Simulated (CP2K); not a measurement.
# IPEA1-xTB run of TaSCl2F (SMILES [F][Ta](=[S])([Cl])[Cl])

What is the energy change on altering one bond length of TaSCl2F at IPEA1-xTB? 

Program for the calculation: CP2K 2026.2.

5 further runs of the same task are left out: 5 set aside as unsound or not needed.

## (1) Starting point

TaSCl2F: 5 atoms, total charge 0, spin state singlet. SMILES: `[F][Ta](=[S])([Cl])[Cl]`. Geometry: a GFN2-xTB relaxation, a rough one for these elements and not checked as a minimum.

Bond lengths: F1–Ta2 1.874 Å, Ta2–S3 2.230 Å, Ta2–Cl4 2.213 Å, Ta2–Cl5 2.213 Å. Angles: F1–Ta2–S3 104.4°, F1–Ta2–Cl4 114.1°, F1–Ta2–Cl5 114.1°, S3–Ta2–Cl4 108.2°, S3–Ta2–Cl5 108.2°, Cl4–Ta2–Cl5 107.6°.

## (2) A single-point energy at IPEA1-xTB

Input file gas.inp:

```
&GLOBAL
    PROJECT gas
    RUN_TYPE ENERGY
    PRINT_LEVEL MEDIUM
&END

&FORCE_EVAL
    METHOD QUICKSTEP
    &DFT
        CHARGE 0
        MULTIPLICITY 1
        &QS
            METHOD XTB
            EPS_DEFAULT 1.0E-10
            &XTB
                GFN_TYPE TBLITE
                &TBLITE
                    METHOD IPEA1
                &END
                CHECK_ATOMIC_CHARGES F
            &END
        &END
        &POISSON
            PERIODIC NONE
            POISSON_SOLVER ANALYTIC
        &END
        &SCF
            SCF_GUESS ATOMIC
            EPS_SCF 1.0E-06
            MAX_SCF 150
            ADDED_MOS 8
            &DIAGONALIZATION
                ALGORITHM STANDARD
            &END
            &MIXING
                METHOD DIRECT_P_MIXING
                ALPHA 0.4
            &END
            &SMEAR ON
                METHOD FERMI_DIRAC
                ELECTRONIC_TEMPERATURE [K] 300
            &END
        &END
        &PRINT
            &MOMENTS
                PERIODIC F
                REFERENCE COM
                MAX_MOMENT 1
            &END
            &MO ON
                ENERGIES T
                OCCUPATION_NUMBERS T
                NDIGITS 6
                &EACH
                    QS_SCF 0
                &END
                ADD_LAST NUMERIC
            &END
            &HIRSHFELD OFF
            &END
        &END
    &END
    &SUBSYS
        &CELL
            ABC [angstrom] 19.5 19.4 18.9
            PERIODIC NONE
        &END
        &COORD
            F      0.342360    -0.237010     1.927500
            Ta    -0.021260     0.021110     0.107100
            S      1.459460    -1.275150    -0.942220
            Cl    -2.050920    -0.611100    -0.506810
            Cl     0.270360     2.102150    -0.585560
        &END
        &TOPOLOGY
            &CENTER_COORDINATES
            &END
        &END
    &END
&END
```

Command:

```console
$ OMP_NUM_THREADS=1 cp2k.psmp -i gas.inp -o gas.out
```

The log of the run:

```text
CP2K| version string:                                       CP2K version 2026.2
[...]
 GLOBAL| Method name                                                        CP2K
[...]
 GLOBAL| Run type                                                         ENERGY
[...]
                             - Atoms:                                          5
[...]
                             - Spherical basis functions:                     41
[...]
 Number of electrons:                                                         32
[...]
  *** SCF run converged in    13 steps ***
[...]
  Fermi energy:                                                -0.37921945793579
[...]
 TB_DIPOLE| Moment [Debye]         -0.85006114       0.68024701      -1.62451723
 TB_DIPOLE| Derivative [a.u.]       0.00000000       0.00000000       0.00000000
[...]
 ENERGY| Total FORCE_EVAL ( QS ) energy [hartree]            -20.336815317109547
[...]
```

Run time: 0.4 s. Hardware: 1 thread of Arm Neoverse N1, shared host; peak memory 0.14 GiB.

## (3) The distorted shape, same level

Input file gas.inp:

```
&FORCE_EVAL
 METHOD Quickstep
 &DFT
  &QS
   METHOD XTB
   EPS_DEFAULT 1.0E-10
   &XTB
    GFN_TYPE TBLITE
    &TBLITE
     METHOD IPEA1
    &END TBLITE
    CHECK_ATOMIC_CHARGES F
   &END XTB
  &END QS
  &POISSON
   PERIODIC NONE
   POISSON_SOLVER ANALYTIC
  &END POISSON
  &SCF
   SCF_GUESS ATOMIC
   EPS_SCF 1.0E-06
   MAX_SCF 150
   ADDED_MOS 8
   &DIAGONALIZATION
    ALGORITHM STANDARD
   &END DIAGONALIZATION
   &MIXING
    METHOD DIRECT_P_MIXING
    ALPHA 0.4
   &END MIXING
   &SMEAR ON
    METHOD FERMI_DIRAC
    ELECTRONIC_TEMPERATURE [K] 300
   &END SMEAR
  &END SCF
  &PRINT
   &MOMENTS
    PERIODIC F
    REFERENCE COM
    MAX_MOMENT 1
   &END MOMENTS
   &MO ON
    ENERGIES T
    OCCUPATION_NUMBERS T
    NDIGITS 6
    &EACH
     QS_SCF 0
    &END EACH
    ADD_LAST NUMERIC
   &END MO
   &HIRSHFELD OFF
   &END HIRSHFELD
  &END PRINT
 &END DFT
 &SUBSYS
  &CELL
   ABC 19.9 19.4 18.9
   PERIODIC NONE
  &END CELL
  &COORD
   F      0.748334    -0.110555     2.050295
   Ta     0.384714     0.147565     0.229895
   S      1.865434    -1.148695    -0.819425
   Cl    -2.050920    -0.611100    -0.506810
   Cl     0.676334     2.228605    -0.462765
  &END COORD
  &TOPOLOGY
   &CENTER_COORDINATES
   &END CENTER_COORDINATES
  &END TOPOLOGY
 &END SUBSYS
&END FORCE_EVAL
&GLOBAL
 PROJECT_NAME gas
 RUN_TYPE ENERGY
 PRINT_LEVEL MEDIUM
&END GLOBAL
```

Command:

```console
$ OMP_NUM_THREADS=1 cp2k.psmp -i gas.inp > gas.out 2>&1
```

The log of the run:

```text
CP2K| version string:                                       CP2K version 2026.2
[...]
 GLOBAL| Method name                                                        CP2K
[...]
 GLOBAL| Run type                                                         ENERGY
[...]
                             - Atoms:                                          5
[...]
                             - Spherical basis functions:                     41
[...]
 Number of electrons:                                                         32
[...]
  *** SCF run converged in    13 steps ***
[...]
  Fermi energy:                                                -0.40947085175312
[...]
 TB_DIPOLE| Moment [Debye]          1.06818582       1.15675020      -1.36522713
 TB_DIPOLE| Derivative [a.u.]       0.00000000       0.00000000       0.00000000
[...]
 ENERGY| Total FORCE_EVAL ( QS ) energy [hartree]            -20.286344973024473
[...]
```

It took 0.4 s on 1 thread of Arm Neoverse N1, shared host; peak memory 0.14 GiB.

## (4) What came out

At IPEA1-xTB:

| quantity | value |
| --- | --- |
| first shape: total energy | -20.33682 Eh |
| first shape: dipole moment (from atomic charges alone) | 1.96 D |
| first shape: HOMO energy | -13.37 eV |
| first shape: LUMO energy | -9.44 eV |
| first shape: HOMO–LUMO gap | 3.93 eV |
| distorted shape: total energy | -20.28634 Eh |
| distorted shape: dipole moment (from atomic charges alone) | 2.08 D |
| distorted shape: HOMO energy | -13.56 eV |
| distorted shape: LUMO energy | -10.26 eV |
| distorted shape: HOMO–LUMO gap | 3.29 eV |
| energy change with the Ta2–Cl4 bond stretched from 2.213 to 2.655 Å | 1.373 eV |

In words: With the Ta2–Cl4 bond stretched from 2.213 to 2.655 Å the energy rises by 1.37 eV (133 kJ/mol). The first shape isn't relaxed at this level, so the change isn't measured from a minimum. The dipole (first shape) comes from point charges on the atoms alone, without atomic dipoles, so it is partial. The dipole (distorted shape) comes from point charges on the atoms alone, without atomic dipoles, so it is partial.
